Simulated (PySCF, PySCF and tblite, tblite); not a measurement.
# C₈H₉NSi: telling isomers apart by computed NMR, part 4 of 4

PySCF and tblite. Atoms count from 0. The steps go on from the part before.

## Step 20: Single-point energy, isomer C, conformer 1: PBE/6-31+G* in dichloromethane

The job: settings as JSON, then the geometry in Å.

```
{"job": {"xc": "PBE", "basis": "6-31+G*", "solvent": "dichloromethane", "kind": "sp"}, "charge": 0, "multiplicity": 1}
C     -0.749905     2.036186     0.324819
C     -0.026356     0.752082     0.063142
C      1.325124     0.778101    -0.239172
C      2.022246    -0.403891    -0.486602
C      3.400673    -0.359128    -0.793597
N      4.519504    -0.323216    -1.042665
C      1.355939    -1.626655    -0.430231
C      0.009396    -1.642228    -0.128544
C     -0.704363    -0.472674     0.121639
Si    -2.547902    -0.576240     0.528142
H     -0.077067     2.886066     0.237671
H     -1.179223     2.034233     1.325512
H     -1.565987     2.165032    -0.384475
H      1.854272     1.719975    -0.286049
H      1.894644    -2.543073    -0.621581
H     -0.505266    -2.591376    -0.085393
H     -2.939678    -1.985362     0.505567
H     -2.785249    -0.010755     1.858977
H     -3.310605     0.172174    -0.474622
```

The program printed:

```text
coarse grid: 16960 points
cycle   1  E = -653.8924255258  dE =  1.258e+00  |g| = 5.883e-01  |ddm| = 1.860e+01
cycle   2  E = -653.7016432519  dE =  1.908e-01  |g| = 1.061e+00  |ddm| = 1.434e+01
cycle   3  E = -653.9540898768  dE = -2.524e-01  |g| = 3.687e-01  |ddm| = 9.601e+00
cycle   4  E = -653.9864718560  dE = -3.238e-02  |g| = 6.554e-02  |ddm| = 2.333e+00
cycle   5  E = -653.9873841774  dE = -9.123e-04  |g| = 2.879e-02  |ddm| = 8.480e-01
cycle   6  E = -653.9876109448  dE = -2.268e-04  |g| = 1.057e-02  |ddm| = 3.965e-01
cycle   7  E = -653.9876397421  dE = -2.880e-05  |g| = 3.009e-03  |ddm| = 8.340e-02
cycle   8  E = -653.9876420117  dE = -2.270e-06  |g| = 9.973e-04  |ddm| = 4.027e-02
final grid: 160936 points
cycle   9  E = -653.8643361773  dE = -4.822e-05  |g| = 1.260e-02  |ddm| = 1.471e+00
cycle  10  E = -653.8642941576  dE =  4.202e-05  |g| = 1.741e-02  |ddm| = 2.925e-01
cycle  11  E = -653.8643792202  dE = -8.506e-05  |g| = 3.171e-03  |ddm| = 1.582e-01
cycle  12  E = -653.8643820959  dE = -2.876e-06  |g| = 8.803e-04  |ddm| = 3.316e-02
cycle  13  E = -653.8643822876  dE = -1.917e-07  |g| = 3.099e-04  |ddm| = 6.626e-03
cycle  14  E = -653.8643823050  dE = -1.736e-08  |g| = 1.478e-04  |ddm| = 2.525e-03
cycle  15  E = -653.8643823100  dE = -5.042e-09  |g| = 2.022e-05  |ddm| = 1.157e-03
cycle  16  E = -653.8643823101  dE = -8.481e-11  |g| = 9.797e-06  |ddm| = 1.530e-04
converged SCF energy = -653.8643823101
```

It took 17 s on 1 thread of Arm Neoverse V1, shared host; peak memory 0.94 GiB.

This run: HOMO -6.47 eV, LUMO -2.43 eV; dipole 5.80 D.

## Step 21: Boltzmann average, isomer C: properties at LDA/pcSseg-1 in dichloromethane

The job: settings as JSON, then the geometry in Å.

```
{"job": {"study": "conf", "smiles": "Cc1cc(C#N)ccc1[SiH3]", "search": {"seed": 1582, "n_embed": 45, "ff_keep": 10, "window": 2.5, "nmax": 2, "temps": [250, 298.15, 350], "t_ref": 298.15, "order": 0.002}, "level": {"nmr": {"xc": "LDA", "basis": "pcSseg-1", "solvent": "dichloromethane"}, "sp": {"xc": "PBE", "basis": "6-31+G*", "solvent": "dichloromethane"}, "change": "LDA/pcSseg-1; solvent dichloromethane; energies PBE/6-31+G*"}, "kind": "conf"}, "charge": 0, "multiplicity": 1}
C     -0.749905     2.036186     0.324819
C     -0.026356     0.752082     0.063142
C      1.325124     0.778101    -0.239172
C      2.022246    -0.403891    -0.486602
C      3.400673    -0.359128    -0.793597
N      4.519504    -0.323216    -1.042665
C      1.355939    -1.626655    -0.430231
C      0.009396    -1.642228    -0.128544
C     -0.704363    -0.472674     0.121639
Si    -2.547902    -0.576240     0.528142
H     -0.077067     2.886066     0.237671
H     -1.179223     2.034233     1.325512
H     -1.565987     2.165032    -0.384475
H      1.854272     1.719975    -0.286049
H      1.894644    -2.543073    -0.621581
H     -0.505266    -2.591376    -0.085393
H     -2.939678    -1.985362     0.505567
H     -2.785249    -0.010755     1.858977
H     -3.310605     0.172174    -0.474622
```

The program printed:

```text
conformer  sym    E(xTB)   E(DFT)   G(298.15 K)  weight  dipole/D
    1     Cs      0.000    0.000    0.000   1.0000    5.802

mean shielding (ppm) by class
class atoms           250 K   298.15 K      350 K
  0 C  0             157.71     157.71     157.71
  1 C  1             26.157     26.157     26.157
  2 C  2             41.024     41.024     41.024
  3 C  3             65.104     65.104     65.104
  4 C  4             51.509     51.509     51.509
  5 N  5            -39.593    -39.593    -39.593
  6 C  6             44.393     44.393     44.393
  7 C  7             35.949     35.949     35.949
  8 C  8             34.125     34.125     34.125
  9 Si 9            395.216    395.216    395.216
 10 H  10,11,12      28.554     28.554     28.554
 11 H  13            23.258     23.258     23.258
 12 H  14            23.346     23.346     23.346
 13 H  15            23.044     23.044     23.044
 14 H  16,17,18      26.488     26.488     26.488
```

Wall time 38 s (1 thread of Arm Neoverse V1, shared host). This counts the runs that the step sums up.

Against the first level, at 298 K (shieldings, ppm; largest changes first):

| atoms | PBE0/pcSseg-1 | LDA/pcSseg-1 in dichloromethane | change |
| --- | --- | --- | --- |
| Si9 | 420.7 | 395.2 | -25.5 |
| C8 | 45.5 | 34.1 | -11.4 |
| C4 | 62.4 | 51.5 | -10.9 |
| N5 | -50.3 | -39.6 | +10.7 |
| C1 | 35.6 | 26.2 | -9.5 |
| C7 | 44.1 | 35.9 | -8.1 |
| C2 | 48.0 | 41.0 | -6.9 |
| C6 | 51.1 | 44.4 | -6.7 |
| C0 | 162.1 | 157.7 | -4.4 |
| C3 | 67.2 | 65.1 | -2.1 |

Weights: from PBE0/pcSseg-1 energies 1: 100 %; from PBE/6-31+G* in dichloromethane energies 1: 100 % (with a dispersion term where the level has one and the same thermal terms, so they don't follow from the SCF energies alone). Times: 39 s and 38 s.

## Step 22: Which isomer fits the signals?

The job: settings as JSON, then the geometry in Å.

```
{"job": {"study": "set", "relation": "regioisomers", "members": [{"smiles": "[CH3:1][c:2]1[cH:3][c:4]([SiH3:5])[cH:6][c:7]([C:8]#[N:9])[cH:10]1"}, {"smiles": "[CH3:1][c:2]1[cH:3][cH:4][c:5]([SiH3:6])[c:7]([C:8]#[N:9])[cH:10]1"}, {"smiles": "[CH3:1][c:2]1[cH:3][c:4]([C:5]#[N:6])[cH:7][cH:8][c:9]1[SiH3:10]"}, {"smiles": "[CH3:1][c:2]1[cH:3][c:4]([SiH3:5])[cH:6][cH:7][c:8]1[C:9]#[N:10]"}, {"smiles": "[CH3:1][c:2]1[cH:3][cH:4][c:5]([C:6]#[N:7])[cH:8][c:9]1[SiH3:10]"}], "charge": 0, "search": {"seed": 1582, "n_embed": 45, "ff_keep": 10, "window": 2.5, "nmax": 2, "temps": [250, 298.15, 350], "t_ref": 298.15, "order": 0.002}, "level": {"nmr": {"xc": "PBE0", "basis": "pcSseg-1"}}, "dp4": {"C": [2.5, 10], "H": [0.15, 10]}, "second_levels": [{"nmr": {"xc": "OLYP", "basis": "pcSseg-1", "grid": 1}, "wide": true, "alter": {"geometry": "GFN1-xTB"}, "change": "OLYP/pcSseg-1; grid level 1; GFN1-xTB geometries"}, {"nmr": {"xc": "LDA", "basis": "pcSseg-1", "solvent": "dichloromethane"}, "wide": true, "sp": {"xc": "PBE", "basis": "6-31+G*", "solvent": "dichloromethane"}, "change": "LDA/pcSseg-1; solvent dichloromethane; energies PBE/6-31+G*"}], "kind": "set"}, "charge": 0, "multiplicity": 1}
C     -2.084323    -1.887233     0.076261
C     -1.115476    -0.744757     0.065071
C      0.250424    -0.973717    -0.056935
C      1.179177     0.061929    -0.095629
Si     3.032146    -0.287686    -0.235766
C      0.709849     1.365365    -0.005923
C     -0.654924     1.617754     0.117119
C     -1.118055     2.950411     0.206848
N     -1.490426     4.032617     0.278947
C     -1.566289     0.563158     0.152206
H     -1.633005    -2.773386     0.516493
H     -2.981783    -1.631064     0.634342
H     -2.379660    -2.131290    -0.944795
H      0.601585    -1.994247    -0.125778
H      3.206923    -1.578805    -0.902460
H      3.651970     0.784186    -1.014443
H      3.603822    -0.334471     1.112125
H      1.400252     2.196286    -0.031738
H     -2.622013     0.774200     0.246592
```

The program printed:

```text
isomer  G rel   conformers  SMILES
A     0.284      1   Cc1cc([SiH3])cc(C#N)c1
B     0.000      1   Cc1ccc([SiH3])c(C#N)c1
C     1.441      1   Cc1cc(C#N)ccc1[SiH3]
D     0.016      1   Cc1cc([SiH3])ccc1C#N
E     1.023      1   Cc1ccc(C#N)cc1[SiH3]

signals of isomer E at the second level: probabilities [0.0, 0.0, 3e-05, 0.0, 0.99997]

signals of isomer C at the second level: probabilities [0.01047, 5e-05, 0.62233, 0.04612, 0.32104]
```

The 5 candidates (regioisomers), with energies and dipoles from their ensembles above, at 298 K; shieldings at PBE0/pcSseg-1:

| isomer | SMILES | conformers | ΔE | ΔG | μ rms (D) |
| --- | --- | --- | --- | --- | --- |
| A | Cc1cc([SiH3])cc(C#N)c1 | 1 | 0.87 | 0.28 | 4.76 |
| B | Cc1ccc([SiH3])c(C#N)c1 | 1 | 0.28 | 0.00 | 4.82 |
| C | Cc1cc(C#N)ccc1[SiH3] | 1 | 0.64 | 1.44 | 4.48 |
| D | Cc1cc([SiH3])ccc1C#N | 1 | 0.00 | 0.02 | 3.88 |
| E | Cc1ccc(C#N)cc1[SiH3] | 1 | 0.27 | 1.02 | 5.07 |

Energies in kcal/mol.

The signals of isomer E, computed at a second level (OLYP/pcSseg-1 on GFN1-xTB geometries), stand in for a spectrum. The test takes 8 C values, 6 H values (hydrogens on carbon alone). Each candidate's shieldings are matched to them as sorted lists by a straight-line fit, or by a shift alone where signals are few or close (slope 1; a small slope inflates the errors), and the errors are weighed by Student-t tails (C: width 2.5 ppm, H: width 0.15 ppm).

| candidate | C slope | C mean error | C largest | H slope | H mean error | H largest | P(C) | P(H) | P(all) |
| --- | --- | --- | --- | --- | --- | --- | --- | --- | --- |
| A | 1.05 | 3.9 | 9.2 | 1.03 | 0.07 | 0.20 | 0.0 | 6.3 | 0.0 |
| B | 1.03 | 4.4 | 10.1 | 1.02 | 0.07 | 0.20 | 0.0 | 7.9 | 0.0 |
| C | 1.05 | 2.8 | 5.5 | 1.02 | 0.06 | 0.18 | 0.0 | 10.7 | 0.0 |
| D | 1.05 | 3.4 | 5.6 | 0.99 | 0.07 | 0.18 | 0.0 | 9.4 | 0.0 |
| E | 1.06 | 0.7 | 1.2 | 1.03 | 0.03 | 0.07 | 100.0 | 65.6 | 100.0 |

Errors in ppm, probabilities in per cent.

The signals of isomer C, computed at a second level (LDA/pcSseg-1 in dichloromethane), stand in for a spectrum. The test takes 8 C values, 6 H values (hydrogens on carbon alone). Each candidate's shieldings are matched to them as sorted lists by a straight-line fit, or by a shift alone where signals are few or close (slope 1; a small slope inflates the errors), and the errors are weighed by Student-t tails (C: width 2.5 ppm, H: width 0.15 ppm).

| candidate | C slope | C mean error | C largest | H slope | H mean error | H largest | P(C) | P(H) | P(all) |
| --- | --- | --- | --- | --- | --- | --- | --- | --- | --- |
| A | 0.96 | 2.8 | 6.8 | 0.99 | 0.03 | 0.08 | 0.5 | 22.0 | 1.0 |
| B | 0.95 | 3.8 | 10.2 | 0.98 | 0.04 | 0.13 | 0.0 | 10.7 | 0.0 |
| C | 0.96 | 2.0 | 5.3 | 0.98 | 0.02 | 0.05 | 20.7 | 33.6 | 62.2 |
| D | 0.96 | 2.6 | 4.5 | 0.96 | 0.02 | 0.06 | 1.8 | 29.0 | 4.6 |
| E | 0.97 | 1.7 | 3.5 | 0.99 | 0.06 | 0.18 | 77.0 | 4.7 | 32.1 |

Errors in ppm, probabilities in per cent.

## Step 23: What came out

What follows sums up all 4 parts.

| quantity | value |
| --- | --- |
| conformers, isomer A | 1; the first in weight is no. 1 (C1), 100 % at 298 K |
| root-mean-square dipole, isomer A | 4.76 D |
| averaged ¹³C shifts, isomer A (PBE0/pcSseg-1) | 145.2, 143.9, 143.9, 140.7, 137.2, 124.6, 117.3, 23.8 ppm |
| averaged ¹H shifts, isomer A (PBE0/pcSseg-1) | 7.95, 7.84, 7.78, 4.57, 2.55 ppm |
| averaged ²⁹Si shifts, isomer A (PBE0/pcSseg-1) | -67.4 ppm |
| conformers, isomer B | 1; the first in weight is no. 1 (C1), 100 % at 298 K |
| root-mean-square dipole, isomer B | 4.82 D |
| averaged ¹³C shifts, isomer B (PBE0/pcSseg-1) | 146.4, 142.2, 140.5, 139.2, 137.4, 124.9, 124.4, 23.8 ppm |
| averaged ¹H shifts, isomer B (PBE0/pcSseg-1) | 7.91, 7.90, 7.63, 4.64, 2.55 ppm |
| averaged ²⁹Si shifts, isomer B (PBE0/pcSseg-1) | -68.6 ppm |
| conformers, isomer C | 1; the first in weight is no. 1 (Cs), 100 % at 298 K |
| root-mean-square dipole, isomer C | 4.48 D |
| averaged ¹³C shifts, isomer C (PBE0/pcSseg-1) | 151.3, 142.9, 141.4, 139.0, 135.8, 124.5, 119.7, 24.9 ppm |
| averaged ¹H shifts, isomer C (PBE0/pcSseg-1) | 7.95, 7.79, 7.75, 4.53, 2.59 ppm |
| averaged ²⁹Si shifts, isomer C (PBE0/pcSseg-1) | -71.5 ppm |
| conformers, isomer D | 1; the first in weight is no. 1 (Cs), 100 % at 298 K |
| root-mean-square dipole, isomer D | 3.88 D |
| averaged ¹³C shifts, isomer D (PBE0/pcSseg-1) | 149.0, 142.3, 141.8, 138.9, 138.5, 123.5, 118.2, 24.0 ppm |
| averaged ¹H shifts, isomer D (PBE0/pcSseg-1) | 7.93, 7.81, 7.72, 4.57, 2.70 ppm |
| averaged ²⁹Si shifts, isomer D (PBE0/pcSseg-1) | -67.4 ppm |
| conformers, isomer E | 1; the first in weight is no. 1 (Cs), 100 % at 298 K |
| root-mean-square dipole, isomer E | 5.07 D |
| averaged ¹³C shifts, isomer E (PBE0/pcSseg-1) | 154.9, 148.1, 141.9, 136.9, 134.5, 124.5, 114.3, 25.5 ppm |
| averaged ¹H shifts, isomer E (PBE0/pcSseg-1) | 8.16, 7.92, 7.58, 4.53, 2.61 ppm |
| averaged ²⁹Si shifts, isomer E (PBE0/pcSseg-1) | -71.6 ppm |
| lowest in free energy | A, B, D, within 0.5 kcal/mol of one another |
| signals of E (OLYP/pcSseg-1 on GFN1-xTB geometries) | best fit E, 100 % |
| signals of C (LDA/pcSseg-1 in dichloromethane) | best fit C, 62 % |

**Reading.** The search found one conformer for isomer A in the window, so the averages are its own values. The search found one conformer for isomer B in the window, so the averages are its own values. The search found one conformer for isomer C in the window, so the averages are its own values. The search found one conformer for isomer D in the window, so the averages are its own values. The search found one conformer for isomer E in the window, so the averages are its own values. Going from PBE0/pcSseg-1 to OLYP/pcSseg-1 moves N6 of isomer E most, by 9.5 ppm of raw shielding (the geometries differ too). Between PBE0/pcSseg-1 and LDA/pcSseg-1 in dichloromethane, Si9 of isomer C changes most, by 25.5 ppm of raw shielding. The test names the right isomer, E, with 100 %. The test names the right isomer, C, with 62 %, which is no clear verdict. The stand-in spectrum is computed, so it shares conformers and some errors with the candidates; a measured one would test harder.
